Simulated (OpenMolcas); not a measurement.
# CH2BFS (SMILES FC1BS1) at CASSCF(8,8)/pc-1

Aim: the electrostatic solvation energy at fixed shape (PCM, acetonitrile) of CH2BFS at CASSCF(8,8)/pc-1, from 2 runs. 

The calculation is run with OpenMolcas 26.06.

## (1) The molecule

The species is CH2BFS (6 atoms), meant as a singlet with charge 0. SMILES: `FC1BS1`. The coordinates come from a GFN2-xTB relaxation.

Bond lengths: F1–C2 1.367 Å, C2–B3 1.541 Å, C2–S4 1.844 Å, B3–S4 1.723 Å, C2–H5 1.087 Å, B3–H6 1.150 Å. Angles: F1–C2–B3 121.5°, F1–C2–S4 114.9°, B3–C2–S4 60.4°, C2–B3–S4 68.6°, C2–S4–B3 51.0°, F1–C2–H5 108.3°, B3–C2–H5 127.5°, S4–C2–H5 113.6°, C2–B3–H6 149.0°, S4–B3–H6 142.3°.

## (2) The energy at CASSCF(8,8)/pc-1

Contents of step2.input:

```
&GATEWAY
Coord
6
angstrom
F        0.469180      -0.597970      -1.566040
C       -0.029690       0.203190      -0.576800
B        0.246640      -0.088530       0.910600
S       -1.345370      -0.568780       0.460090
H       -0.325580       1.150150      -1.020720
H        0.984820      -0.098050       1.792860
Basis=pc-1
Group=NoSym
&SEWARD
&RASSCF
FileOrb=$CurrDir/step1.ScfOrb
Spin=1
Nactel=8 0 0
Inactive=15
Ras2=8
OrbListing=NoCore
```

Command:

```bash
$ export MOLCAS_MEM=1860
$ pymolcas step2.input > step2.log
```

Log:

```text
--- Start Module: gateway ---
[...]
--- Stop Module: gateway /rc=_RC_ALL_IS_WELL_ ---
--- Start Module: seward ---
[...]
      Basis functions           70
--- Stop Module: seward /rc=_RC_ALL_IS_WELL_ ---
[...]
--- Start Module: rasscf ---
[...]
      Number of active orbitals                  8
[...]
      Spin quantum number                      0.0
[...]
      Active orbitals                            8
[...]
      Number of CSFs                          1764
[...]
      Number of root(s) required                 1
[...]
 ###    WARNING: Large orbital rotation.                                     ###
 ###############################################################################
      Molecular orbital  22 of symmetry 1 MO space 2  weight is    0.470232
[...]
 ###    WARNING: Large orbital rotation.                                     ###
 ###############################################################################
      Molecular orbital  23 of symmetry 1 MO space 2  weight is    0.496872
[...]
      Convergence after 20 iterations
[...]
      printout of CI-coefficients larger than  0.05 for root  1
      energy=    -560.670016
      conf/sym  11111111     Coeff  Weight
             1  22220000  -0.97163 0.94407
            18  22202000   0.06485 0.00421
            60  22020200   0.11228 0.01261
           117  02220002   0.07450 0.00555
           125  2u2ud0d0  -0.06596 0.00435
      Natural orbitals and occupation numbers for root  1
      sym 1:   1.981137   1.971597   1.959727   1.972746   0.029869   0.043943   0.022302   0.018677
      ************************************************************************************************************************
      *                                                    Final results                                                     *
[...]
::    RASSCF root number  1 Total energy:   -560.67001608
[...]
      Total electronic charge=   38.000000
      Total            charge=   -0.000000
[...]
      Dipole Moment (debye):
      Origin of the operator (angstrom)=   -0.4089   -0.3556   -0.1469
                   X= -3.8440E-02               Y=  1.4277E+00               Z=  1.2928E+00           Total=  1.9265E+00
      Quadrupole Moment (debye*angstrom):
[...]
--- Stop Module: rasscf /rc=_RC_ALL_IS_WELL_ ---
[...]
```

Wall time 5.4 s (1 thread of Arm Neoverse V2, shared host); peak memory 0.41 GiB.

## (3) The energy at CASSCF(8,8)/pc-1 (PCM acetonitrile)

Contents of step17.inp:

```
&GATEWAY
 Coord
 6
 angstrom
 F        0.469180      -0.597970      -1.566040
 C       -0.029690       0.203190      -0.576800
 B        0.246640      -0.088530       0.910600
 S       -1.345370      -0.568780       0.460090
 H       -0.325580       1.150150      -1.020720
 H        0.984820      -0.098050       1.792860
 Basis
 pc-1
 Group
 NoSym
 RF-Input
 PCM-Model
 Solvent=acetonitrile
 End of RF-Input

&SEWARD

&RASSCF
 FileOrb
 $CurrDir/step2.RasOrb
 Spin
 1
 Nactel
 8 0 0
 Inactive
 15
 Ras2
 8
 OrbListing
 NoCore
```

Command:

```bash
$ export MOLCAS_MEM=1860
$ pymolcas step17.inp > step17.log
```

Log:

```text
--- Start Module: gateway ---
[...]
--- Stop Module: gateway /rc=_RC_ALL_IS_WELL_ ---
--- Start Module: seward ---
[...]
      Basis functions           70
--- Stop Module: seward /rc=_RC_ALL_IS_WELL_ ---
[...]
--- Start Module: rasscf ---
[...]
      Number of active orbitals                  8
[...]
      Spin quantum number                      0.0
[...]
      Active orbitals                            8
[...]
      Number of CSFs                          1764
[...]
      Number of root(s) required                 1
[...]
      Convergence after 12 iterations
[...]
      printout of CI-coefficients larger than  0.05 for root  1
      energy=    -560.677492
      conf/sym  11111111     Coeff  Weight
             1  22220000   0.97226 0.94529
            18  22202000  -0.06451 0.00416
            60  22020200  -0.11318 0.01281
           117  02220002  -0.07244 0.00525
           125  2u2ud0d0   0.06494 0.00422
      Natural orbitals and occupation numbers for root  1
      sym 1:   1.981421   1.972332   1.959658   1.974395   0.027969   0.043824   0.021991   0.018410
      ************************************************************************************************************************
      *                                                    Final results                                                     *
[...]
::    RASSCF root number  1 Total energy:   -560.67749186
[...]
      Total electronic charge=   38.000000
      Total            charge=   -0.000000
[...]
      Dipole Moment (debye):
      Origin of the operator (angstrom)=   -0.4089   -0.3556   -0.1469
                   X=  3.4118E-01               Y=  1.8307E+00               Z=  1.6987E+00           Total=  2.5206E+00
      Quadrupole Moment (debye*angstrom):
[...]
--- Stop Module: rasscf /rc=_RC_ALL_IS_WELL_ ---
[...]
```

It took 7.2 s on 1 thread of Arm Neoverse V2, shared host; peak memory 0.41 GiB.

## (4) Summary of results

Level: CASSCF(8,8)/pc-1.

```
                                         quantity          value
                          gas phase: total energy  -560.67002 Eh
        gas phase: dipole moment (CASSCF density)         1.93 D
                  PCM, acetonitrile: total energy  -560.67749 Eh
PCM, acetonitrile: dipole moment (CASSCF density)         2.52 D
 energy change from gas to solvent at fixed shape      -0.203 eV
```

What this shows: The solvent model (PCM, acetonitrile) lowers the energy by 0.20 eV (−19.6 kJ/mol) at the same shape. It holds the electrostatic part alone, without cavity or dispersion terms. Mulliken charges (gas phase) run from -0.41 on F1 to +0.29 on B3; they depend strongly on the basis. Mulliken charges (PCM, acetonitrile) run from -0.43 on F1 to +0.28 on B3; they depend strongly on the basis.
